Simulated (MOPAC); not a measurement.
# CH3FOZn (SMILES O[CH](F)[ZnH]): levels of theory compared

We compute a comparison of 6 runs (AM1, MNDO, PM3, PM6, PM6-D3H4, PM7) of CH3FOZn. 

Program for the calculation: MOPAC 23.2.5.

3 further runs of the same task are left out: 1 that didn't finish, 2 set aside as unsound or not needed.

### Step 1. The system as given

CH3FOZn: 7 atoms, total charge 0, spin state singlet. SMILES: `O[CH](F)[ZnH]`. Geometry: a rough force-field guess. This is one conformer, not always the lowest.

Bond lengths: O1–C2 1.450 Å, C2–F3 1.399 Å, C2–Zn4 1.960 Å, O1–H5 0.996 Å, C2–H6 1.124 Å, Zn4–H7 1.727 Å. Angles: O1–C2–F3 111.4°, O1–C2–Zn4 103.9°, F3–C2–Zn4 143.4°, O1–C2–H6 108.7°, F3–C2–H6 109.4°, Zn4–C2–H6 65.9°, C2–O1–H5 100.7°, C2–Zn4–H7 79.3°.

### Step 2. Energy and gradient at AM1 (run 1)

Input file calc.mop:

```
AM1 DISP GRADIENTS BONDS 1SCF AUX(PRECISION=6) THREADS=1
gradient of CH3FOZn

O 0.363500 1 -0.870300 1 1.061900 1
C -0.069600 1 0.318200 1 0.353400 1
F -1.109200 1 0.966000 1 1.029100 1
Zn 0.858100 1 0.205100 1 -1.369400 1
H -0.020600 1 -1.583000 1 0.481100 1
H 0.805100 1 1.017100 1 0.255600 1
H -0.766000 1 -0.121200 1 -1.857400 1
```

Started as:

```
$ mopac calc.mop
```

calc.out:

```text
MOPAC v23.2.5
AM1 CALCULATION RESULTS
[...]
           Empirical Formula: C H3 O F Zn  =     7 atoms
      MOLECULAR POINT GROUP   :   C1
[...]
     SCF FIELD WAS ACHIEVED
[...]
                              SUM =         29.08166 KCAL/MOL = FINAL HEAT OF FORMATION
          TOTAL ENERGY            =      -1001.35619 EV
          ELECTRONIC ENERGY       =      -2236.18879 EV
          CORE-CORE REPULSION     =       1234.83261 EV
          COSMO AREA              =         95.03 SQUARE ANGSTROMS
          COSMO VOLUME            =         75.64 CUBIC ANGSTROMS
          GRADIENT NORM           =        165.21401          =       62.44503 PER ATOM
          IONIZATION POTENTIAL    =          8.027079 EV
          HOMO LUMO ENERGIES (EV) =         -8.027 -1.463
          NO. OF FILLED LEVELS    =         11
          MOLECULAR WEIGHT        =        115.4125         POINT GROUP:  C1
[...]
              NET ATOMIC CHARGES AND DIPOLE CONTRIBUTIONS
  ATOM NO.   TYPE          CHARGE      No. of ELECS.   s-Pop       p-Pop
    1          O          -0.341257        6.3413     1.88291     4.45834
    2          C          -0.209231        4.2092     1.36339     2.84584
    3          F          -0.166298        7.1663     1.92626     5.24004
    4         Zn           0.431692        1.5683     0.88228     0.68603
    5          H           0.204346        0.7957     0.79565
    6          H          -0.006542        1.0065     1.00654
    7          H           0.087288        0.9127     0.91271
 DIPOLE           X         Y         Z       TOTAL
 POINT-CHG.     1.773    -0.876    -6.072     6.386
 HYBRID         2.327     0.699     2.669     3.609
 SUM            4.099    -0.177    -3.403     5.331
[...]
 * JOB ENDED NORMALLY *
[...]
```

It took 0.06 s on 1 thread of AMD EPYC 7R43 (Zen 3), shared host.

### Step 3. Energy and forces at MNDO (run 2)

Input file ch3fozn.mop:

```
MNDO 1SCF BONDS DISP GRADIENTS AUX(PRECISION=6) THREADS=1
CH3FOZn

O 0.363500 1 -0.870300 1 1.061900 1
C -0.069600 1 0.318200 1 0.353400 1
F -1.109200 1 0.966000 1 1.029100 1
Zn 0.858100 1 0.205100 1 -1.369400 1
H -0.020600 1 -1.583000 1 0.481100 1
H 0.805100 1 1.017100 1 0.255600 1
H -0.766000 1 -0.121200 1 -1.857400 1
```

Started as:

```
$ mopac ch3fozn.mop
```

ch3fozn.out:

```text
MOPAC v23.2.5
MNDO CALCULATION RESULTS
[...]
           Empirical Formula: C H3 O F Zn  =     7 atoms
      MOLECULAR POINT GROUP   :   C1
[...]
     SCF FIELD WAS ACHIEVED
[...]
                              SUM =         39.73160 KCAL/MOL = FINAL HEAT OF FORMATION
          TOTAL ENERGY            =       -997.87032 EV
          ELECTRONIC ENERGY       =      -2235.01141 EV
          CORE-CORE REPULSION     =       1237.14109 EV
          COSMO AREA              =         95.03 SQUARE ANGSTROMS
          COSMO VOLUME            =         75.64 CUBIC ANGSTROMS
          GRADIENT NORM           =        198.63726          =       75.07783 PER ATOM
          IONIZATION POTENTIAL    =          8.687253 EV
          HOMO LUMO ENERGIES (EV) =         -8.687 -1.483
          NO. OF FILLED LEVELS    =         11
          MOLECULAR WEIGHT        =        115.4125         POINT GROUP:  C1
[...]
              NET ATOMIC CHARGES AND DIPOLE CONTRIBUTIONS
  ATOM NO.   TYPE          CHARGE      No. of ELECS.   s-Pop       p-Pop
    1          O          -0.307980        6.3080     1.85088     4.45710
    2          C           0.025964        3.9740     1.28120     2.69283
    3          F          -0.239841        7.2398     1.90014     5.33970
    4         Zn           0.481006        1.5190     0.56926     0.94973
    5          H           0.162484        0.8375     0.83752
    6          H          -0.096243        1.0962     1.09624
    7          H          -0.025390        1.0254     1.02539
 DIPOLE           X         Y         Z       TOTAL
 POINT-CHG.     2.419    -1.003    -5.392     5.995
 HYBRID         2.865     0.692     1.321     3.230
 SUM            5.284    -0.310    -4.071     6.678
[...]
 * JOB ENDED NORMALLY *
[...]
```

It took 0.06 s on 1 thread of AMD EPYC 7R43 (Zen 3), shared host.

Runs 3 to 4 aren't shown in full; the table further down has their settings and results.

### Step 4. Energy and forces at PM6-D3H4 (run 5)

Input file input.mop:

```
PM6-D3H4 1SCF BONDS GRADIENTS DISP THREADS=1 AUX(PRECISION=6)
CH3FOZn charge 0

O      0.363500 1    -0.870300 1     1.061900 1
C     -0.069600 1     0.318200 1     0.353400 1
F     -1.109200 1     0.966000 1     1.029100 1
Zn     0.858100 1     0.205100 1    -1.369400 1
H     -0.020600 1    -1.583000 1     0.481100 1
H      0.805100 1     1.017100 1     0.255600 1
H     -0.766000 1    -0.121200 1    -1.857400 1
```

Started as:

```
$ mopac input.mop
```

input.out:

```text
MOPAC v23.2.5
PM6-D3H4 CALCULATION RESULTS
[...]
           Empirical Formula: C H3 O F Zn  =     7 atoms
      MOLECULAR POINT GROUP   :   C1
[...]
     SCF FIELD WAS ACHIEVED
[...]
                              SUM =         19.78082 KCAL/MOL = FINAL HEAT OF FORMATION
          TOTAL ENERGY            =       -949.67019 EV
          ELECTRONIC ENERGY       =      -2144.27853 EV
          CORE-CORE REPULSION     =       1194.60834 EV
          COSMO AREA              =         95.03 SQUARE ANGSTROMS
          COSMO VOLUME            =         75.64 CUBIC ANGSTROMS
          GRADIENT NORM           =        148.99878          =       56.31625 PER ATOM
          IONIZATION POTENTIAL    =          8.340590 EV
          HOMO LUMO ENERGIES (EV) =         -8.341 -1.630
          NO. OF FILLED LEVELS    =         11
          MOLECULAR WEIGHT        =        115.4125         POINT GROUP:  C1
[...]
              NET ATOMIC CHARGES AND DIPOLE CONTRIBUTIONS
  ATOM NO.   TYPE          CHARGE      No. of ELECS.   s-Pop       p-Pop
    1          O          -0.532568        6.5326     1.84402     4.68855
    2          C          -0.103525        4.1035     1.26701     2.83652
    3          F          -0.232683        7.2327     1.97440     5.25828
    4         Zn           0.264379        1.7356     1.21576     0.51986
    5          H           0.307831        0.6922     0.69217
    6          H           0.097065        0.9029     0.90294
    7          H           0.199500        0.8005     0.80050
 DIPOLE           X         Y         Z       TOTAL
 POINT-CHG.     1.045    -0.734    -6.731     6.851
 HYBRID         1.697     0.609     2.545     3.119
 SUM            2.742    -0.125    -4.186     5.005
[...]
 * JOB ENDED NORMALLY *
[...]
```

It took 0.06 s on 1 thread of AMD EPYC 7R43 (Zen 3), shared host.

### Step 5. Energy and gradient at PM7 (run 6)

Input file job.mop:

```
PM7 1SCF DISP GRADIENTS BONDS AUX(PRECISION=9) THREADS=1
CH3FOZn, PM7

O 0.363500 1 -0.870300 1 1.061900 1
C -0.069600 1 0.318200 1 0.353400 1
F -1.109200 1 0.966000 1 1.029100 1
Zn 0.858100 1 0.205100 1 -1.369400 1
H -0.020600 1 -1.583000 1 0.481100 1
H 0.805100 1 1.017100 1 0.255600 1
H -0.766000 1 -0.121200 1 -1.857400 1
```

Started as:

```
$ mopac job.mop
```

job.out:

```text
MOPAC v23.2.5
PM7 CALCULATION RESULTS
[...]
           Empirical Formula: C H3 O F Zn  =     7 atoms
      MOLECULAR POINT GROUP   :   C1
[...]
     SCF FIELD WAS ACHIEVED
[...]
                              SUM =         -2.52946 KCAL/MOL = FINAL HEAT OF FORMATION
          TOTAL ENERGY            =       -948.55588 EV
          ELECTRONIC ENERGY       =      -2153.12674 EV
          CORE-CORE REPULSION     =       1204.57086 EV
          COSMO AREA              =         95.03 SQUARE ANGSTROMS
          COSMO VOLUME            =         75.64 CUBIC ANGSTROMS
          GRADIENT NORM           =        214.74111          =       81.16451 PER ATOM
          IONIZATION POTENTIAL    =          7.487124 EV
          HOMO LUMO ENERGIES (EV) =         -7.487  1.356
          NO. OF FILLED LEVELS    =         11
          MOLECULAR WEIGHT        =        115.4125         POINT GROUP:  C1
[...]
              NET ATOMIC CHARGES AND DIPOLE CONTRIBUTIONS
  ATOM NO.   TYPE          CHARGE      No. of ELECS.   s-Pop       p-Pop
    1          O          -0.578111        6.5781     1.87223     4.70588
    2          C          -0.160596        4.1606     1.25297     2.90762
    3          F          -0.263482        7.2635     1.97267     5.29081
    4         Zn           0.650179        1.3498     1.04808     0.30174
    5          H           0.308317        0.6917     0.69168
    6          H           0.036576        0.9634     0.96342
    7          H           0.007117        0.9929     0.99288
 DIPOLE           X         Y         Z       TOTAL
 POINT-CHG.     3.213    -0.581    -8.106     8.739
 HYBRID         1.669     0.697     2.544     3.121
 SUM            4.881     0.116    -5.562     7.401
[...]
 * JOB ENDED NORMALLY *
[...]
```

Run time: 0.06 s. Hardware: 1 thread of AMD EPYC 7R43 (Zen 3), shared host.

### Step 6. Overview of the runs

| run | level | heat of formation (kcal/mol) | dipole moment (D) | HOMO energy (eV) | LUMO energy (eV) | wall time |
| --- | --- | --- | --- | --- | --- | --- |
| 1 | AM1 | 29.08 | 5.33 | -8.03 | -1.46 | 0.06 s |
| 2 | MNDO | 39.73 | 6.68 | -8.69 | -1.48 | 0.06 s |
| 3 | PM3 | 36.08 | 2.59 | -8.59 | -2.41 | 0.04 s |
| 4 | PM6 | 20.14 | 5.01 | -8.34 | -1.63 | 0.06 s |
| 5 | PM6-D3H4 | 19.78 | 5.01 | -8.34 | -1.63 | 0.06 s |
| 6 | PM7 | -2.53 | 7.40 | -7.49 | 1.36 | 0.06 s |

### Step 7. Outcome

| quantity | value |
| --- | --- |
| run 6: total energy | -34.85879 Eh |
| run 6: dipole moment | 7.40 D |
| run 6: HOMO energy | -7.49 eV |
| run 6: LUMO energy | 1.36 eV |
| run 6: HOMO–LUMO gap | 8.84 eV |
| run 6: dispersion energy | -0.28 kJ/mol |
| run 6: heat of formation at this unrelaxed shape | -2.5 kcal/mol |
| run 6: largest force on an atom | 5.507 eV/Å |

**Reading.** The dipole moment (its size) runs from 2.59 D (PM3) to 7.40 D (PM7). The HOMO–LUMO gap runs from 6.18 eV (PM3) to 8.84 eV (PM7). Force-field and semi-empirical energies have zeros of their own, so their totals don't compare. All runs together took 0.34 s, the longest 0.06 s.
